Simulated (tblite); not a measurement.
**CH4FGe (SMILES [CH3][GeH][F]) at GFN1-xTB**

What is the electronic atomisation energy of CH4FGe at GFN1-xTB? 

Program for the calculation: tblite 0.8.0.

12 further runs of the same task are left out: 12 set aside as unsound or not needed.

## Step 1: Starting point

CH4FGe: 7 atoms, total charge 0, spin state doublet. As SMILES, `[CH3][GeH][F]`. The shape was relaxed beforehand at GFN1-xTB.

Bond lengths: C1–Ge2 1.978 Å, Ge2–F3 1.790 Å, C1–H4 1.089 Å, C1–H5 1.092 Å, C1–H6 1.091 Å, Ge2–H7 1.510 Å. Angles: C1–Ge2–F3 98.4°, C1–Ge2–H7 111.3°, F3–Ge2–H7 99.0°, Ge2–C1–H4 112.2°, Ge2–C1–H5 107.5°, Ge2–C1–H6 110.9°, H4–C1–H5 109.2°, H4–C1–H6 108.6°, H5–C1–H6 108.4°.

## Step 2: The harmonic vibrations at GFN1-xTB

input.xyz

```xyz
7

C     -0.609570     0.489626    -0.342830
Ge     0.980847    -0.678879    -0.212121
F      0.334804    -1.869753     0.957443
H     -0.376590     1.453524    -0.792768
H     -0.986091     0.647444     0.669638
H     -1.394532     0.012613    -0.930851
H      2.051130    -0.054584     0.651489
```

script.py

```python
# GFN1-xTB harmonic vibrations
import json
import numpy as np
from tblite.interface import Calculator
from tblite.interface import symbols_to_numbers
from ase.data import atomic_masses

symbols = list(map(str, np.loadtxt("input.xyz", skiprows=2, usecols=0, dtype=str, ndmin=1)))
numbers = np.array(symbols_to_numbers(symbols))
positions = np.loadtxt("input.xyz", skiprows=2, usecols=(1, 2, 3), ndmin=2) / 0.52917721

calculator = Calculator("GFN1-xTB", numbers, positions, charge=0, uhf=1)
calculator.set("verbosity", 0)
calculator.set("accuracy", 0.01)
calculator.add("spin-polarization", 1.0)
sp = calculator.singlepoint()
h = 0.005  # bohr
n = positions.size
H, D = np.zeros((n, n)), np.zeros((n, 3))
for a in range(n):
    g, d = [], []
    for sign in (1, -1):
        x = positions.ravel().copy()
        x[a] += sign * h
        calculator.update(x.reshape(-1, 3))
        y = calculator.singlepoint()
        g.append(y.get('gradient').ravel())
        d.append(y.get('dipole'))
    H[a], D[a] = (g[0] - g[1]) / (2 * h), (d[0] - d[1]) / (2 * h)
mass = np.repeat(atomic_masses[numbers], 3)
H = (H + H.T) / 2 / np.sqrt(np.outer(mass, mass))
# project out translations and rotations
com = positions - atomic_masses[numbers] @ positions / atomic_masses[numbers].sum()
T = [np.tile(v, len(numbers)) for v in np.eye(3)] + [np.cross(com, v).ravel() for v in np.eye(3)]
U, sv, _ = np.linalg.svd((np.array(T) * np.sqrt(mass)).T)
Q = U[:, (sv > 1e-3 * sv.max()).sum():]
w, V = np.linalg.eigh(Q.T @ H @ Q)
freq = np.sign(w) * np.sqrt(np.abs(w)) * 5140.487
inten = (((Q @ V).T / np.sqrt(mass)) @ D) ** 2
inten = inten.sum(axis=1) * 974.88
print(f"E = {sp.get('energy'):.8f} Eh, max gradient {np.abs(sp.get('gradient')).max():.2e} Eh/bohr")
print("mode   frequency/cm^-1   IR/(km/mol)")
for i, (v, s) in enumerate(zip(freq, inten), 1):
    print(f"{i:4d} {v:14.2f} {s:14.3f}")
zpe = freq[freq > 0].sum() / 2 / 219474.63
print(f"imaginary modes: {(freq < -10).sum()}, zero-point energy {zpe:.6f} Eh = {zpe * 27.211386:.4f} eV")
out = {k: np.asarray(sp.get(k)).tolist() for k in ("energy", "gradient", "charges", "dipole", "orbital-energies", "orbital-occupations")}
out.update(symbols=symbols, positions=(positions * 0.529177210903).tolist(), frequencies=freq.tolist(), intensities=inten.tolist(), zpe=zpe)
json.dump(out, open("results.json", "w"))
```

The run is started by

```bash
$ python script.py
```

Standard output:

```text
E = -11.04777917 Eh, max gradient 2.09e-05 Eh/bohr
mode   frequency/cm^-1   IR/(km/mol)
   1          90.28          0.564
   2         185.62          9.049
   3         434.33        145.267
   4         516.68         20.612
   5         556.68         33.261
   6         624.69         59.414
   7         704.95         65.170
   8         766.57        117.236
   9        1207.27          6.445
  10        1390.54          7.969
  11        1404.53          6.607
  12        2018.12        468.116
  13        2980.11         20.373
  14        3019.03         19.999
  15        3042.59         21.513
imaginary modes: 0, zero-point energy 0.043153 Eh = 1.1743 eV
```

Wall time 0.81 s (1 thread of Intel Xeon at 2.70GHz, shared host).

## Step 3: The C atom: a single-point energy at GFN1-xTB

start.xyz

```xyz
1

C      0.000000     0.000000     0.000000
```

xtb_job.py

```python
import json
import numpy as np
from ase.io import read
from tblite.ase import TBLite
from ase.units import kJ, mol as mol_
from ase.units import Debye

system = read("start.xyz")
start = system.get_positions()

system.calc = TBLite(
    method="GFN1-xTB",
    charge=0,
    multiplicity=3,
    accuracy=0.1,
    spin_polarization=1.0,
)
print(f"Potential energy: {system.get_potential_energy() / (kJ / mol_):.6f} kJ/mol")
print(f"Dipole: {np.linalg.norm(system.get_dipole_moment()) / Debye:.4f} D")
print("Charges:", np.round(system.get_charges(), 4))
json.dump(dict(energy=system.get_potential_energy(), forces=system.get_forces().tolist(), dipole=system.get_dipole_moment().tolist(), charges=system.get_charges().tolist(),
               symbols=system.get_chemical_symbols(), start=start.tolist(), final=system.positions.tolist()), open("results.json", "w"))
```

Run the same way, it converges to -1.78467 Eh (log not shown).

## Step 4: The F atom: the energy at GFN1-xTB

script.py

```python
"""GFN1-xTB single point"""
import json
import numpy as np
from tblite.interface import Calculator

symbols = ["F"]
numbers = np.array([9])
positions = np.array([
    [0.000000, 0.000000, 0.000000],
]) / 0.529177210903

calc = Calculator("GFN1-xTB", numbers, positions, charge=0, uhf=1)
calc.set("verbosity", 0)
calc.set("accuracy", 0.1)
calc.add("spin-polarization", 1.0)
wfn = calc.singlepoint()

print(f"E(total): {wfn.get('energy') * 627.5095:.8f} kcal/mol")
eps = np.atleast_2d(wfn.get("orbital-energies")) * 27.211386
occ = np.atleast_2d(wfn.get("orbital-occupations"))
filled = occ.sum(axis=0) if eps.shape[0] == 1 else occ[0]
homo = np.nonzero(filled > 0.5)[0].max()
print(f"HOMO {eps[0, homo]:.4f} eV")
if homo + 1 < eps.shape[1]:
    print(f"LUMO {eps[0, homo + 1]:.4f} eV, gap {eps[0, homo + 1] - eps[0, homo]:.4f} eV")
mu = wfn.get("dipole") * 2.541746
print(f"|mu|: {np.linalg.norm(mu):.4f} D, components " + " ".join(f"{c:.4f}" for c in mu))
q = wfn.get("charges")
print("Charges:", " ".join(f"{s}{i + 1}={c:+.4f}" for i, (s, c) in enumerate(zip(symbols, q))))
out = {k: np.asarray(wfn.get(k)).tolist() for k in ("energy", "gradient", "charges", "dipole", "orbital-energies", "orbital-occupations")}
out.update(symbols=symbols, positions=(positions * 0.529177210903).tolist())
json.dump(out, open("results.json", "w"))
```

Run the same way, it converges to -5.01191 Eh (log not shown).

## Step 5: The Ge atom: the energy at GFN1-xTB

job.py

```python
import json
import numpy as np
from tblite.interface import Calculator

symbols = ["Ge"]
numbers = np.array([32])
positions = np.array([  # bohr
    [0.000000, 0.000000, 0.000000],
])

calculator = Calculator("GFN1-xTB", numbers, positions, charge=0, uhf=2)
calculator.set("verbosity", 0)
calculator.set("accuracy", 0.1)
calculator.add("spin-polarization", 1.0)
sp = calculator.singlepoint()

print(f"E(total): {sp.get('energy'):.8f} Eh")
eps = np.atleast_2d(sp.get("orbital-energies")) * 27.211386
occ = np.atleast_2d(sp.get("orbital-occupations"))
filled = occ.sum(axis=0) if eps.shape[0] == 1 else occ[0]
homo = np.nonzero(filled > 0.5)[0].max()
print("  MO   occupation   energy/eV")
for i in range(max(0, homo - 4), min(eps.shape[1], homo + 5)):
    print(f"{i + 1:4d} {filled[i]:10.4f} {eps[0, i]:12.4f}")
mu = sp.get("dipole") * 2.541746
print(f"|mu|: {np.linalg.norm(mu):.4f} D, components " + " ".join(f"{c:.4f}" for c in mu))
q = sp.get("charges")
print("Charges:", " ".join(f"{s}{i + 1}={c:+.4f}" for i, (s, c) in enumerate(zip(symbols, q))))
out = {k: np.asarray(sp.get(k)).tolist() for k in ("energy", "gradient", "charges", "dipole", "orbital-energies", "orbital-occupations")}
out.update(symbols=symbols, positions=(positions * 0.529177210903).tolist())
json.dump(out, open("results.json", "w"))
```

Run the same way, it converges to -1.54255 Eh (log not shown).

## Step 6: The H atom: a single-point energy at GFN1-xTB

calc.py

```python
# GFN1-xTB single point
import json
import numpy as np
from tblite.interface import Calculator

symbols = ["H"]
numbers = np.array([1])
positions = np.array([  # bohr
    [0.000000, 0.000000, 0.000000],
])

calc = Calculator("GFN1-xTB", numbers, positions, charge=0, uhf=1)
calc.set("verbosity", 0)
calc.set("accuracy", 0.1)
calc.add("spin-polarization", 1.0)
result = calc.singlepoint()

print(f"Total energy: {result.get('energy'):.8f} Eh")
eps = np.atleast_2d(result.get("orbital-energies")) * 27.211386
occ = np.atleast_2d(result.get("orbital-occupations"))
filled = occ.sum(axis=0) if eps.shape[0] == 1 else occ[0]
homo = np.nonzero(filled > 0.5)[0].max()
print("  MO   occupation   energy/eV")
for i in range(max(0, homo - 4), min(eps.shape[1], homo + 5)):
    print(f"{i + 1:4d} {filled[i]:10.4f} {eps[0, i]:12.4f}")
mu = result.get("dipole") * 2.541746
print(f"dipole: {np.linalg.norm(mu):.4f} D, components " + " ".join(f"{c:.4f}" for c in mu))
q = result.get("charges")
print("Charges:", " ".join(f"{s}{i + 1}={c:+.4f}" for i, (s, c) in enumerate(zip(symbols, q))))
out = {k: np.asarray(result.get(k)).tolist() for k in ("energy", "gradient", "charges", "dipole", "orbital-energies", "orbital-occupations")}
out.update(symbols=symbols, positions=(positions * 0.529177210903).tolist())
json.dump(out, open("results.json", "w"))
```

Run the same way, it converges to -0.43724 Eh (log not shown).

## Step 7: Results

Level: GFN1-xTB.

| quantity | value |
| --- | --- |
| molecule: total energy | -11.04778 Eh |
| molecule: dipole moment | 3.13 D |
| molecule: HOMO energy (as the program lists it) | -10.23 eV |
| molecule: LUMO energy (as the program lists it) | -5.77 eV |
| molecule: largest force on an atom | 0.001 eV/Å |
| molecule: lowest harmonic wavenumber | 90 cm⁻¹ |
| molecule: highest harmonic wavenumber | 3043 cm⁻¹ |
| molecule: zero-point energy | 113.3 kJ/mol |
| C atom: total energy | -1.78467 Eh |
| C atom: dipole moment | 0.00 D |
| C atom: largest force on an atom | 0.000 eV/Å |
| F atom: total energy | -5.01191 Eh |
| F atom: dipole moment | 0.00 D |
| F atom: HOMO energy (as the program lists it) | -18.09 eV |
| F atom: largest force on an atom | 0.000 eV/Å |
| Ge atom: total energy | -1.54255 Eh |
| Ge atom: dipole moment | 0.00 D |
| Ge atom: HOMO energy (as the program lists it) | -8.77 eV |
| Ge atom: LUMO energy (as the program lists it) | -3.45 eV |
| Ge atom: largest force on an atom | 0.000 eV/Å |
| H atom: total energy | -0.43724 Eh |
| H atom: dipole moment | 0.00 D |
| H atom: HOMO energy (as the program lists it) | -12.87 eV |
| H atom: largest force on an atom | 0.000 eV/Å |
| electronic atomisation energy | 26.114 eV |

What this shows: Taking the molecule apart into free atoms costs 26.11 eV (602 kcal/mol), before zero-point energy and without spin-orbit coupling. Tight-binding and semi-empirical models aren't fitted to free atoms, so this value can be far from the true one. All 15 modes (molecule) are real, so the shape is a minimum at this level. Mulliken charges (molecule) run from -0.35 on F3 to +0.36 on Ge2.
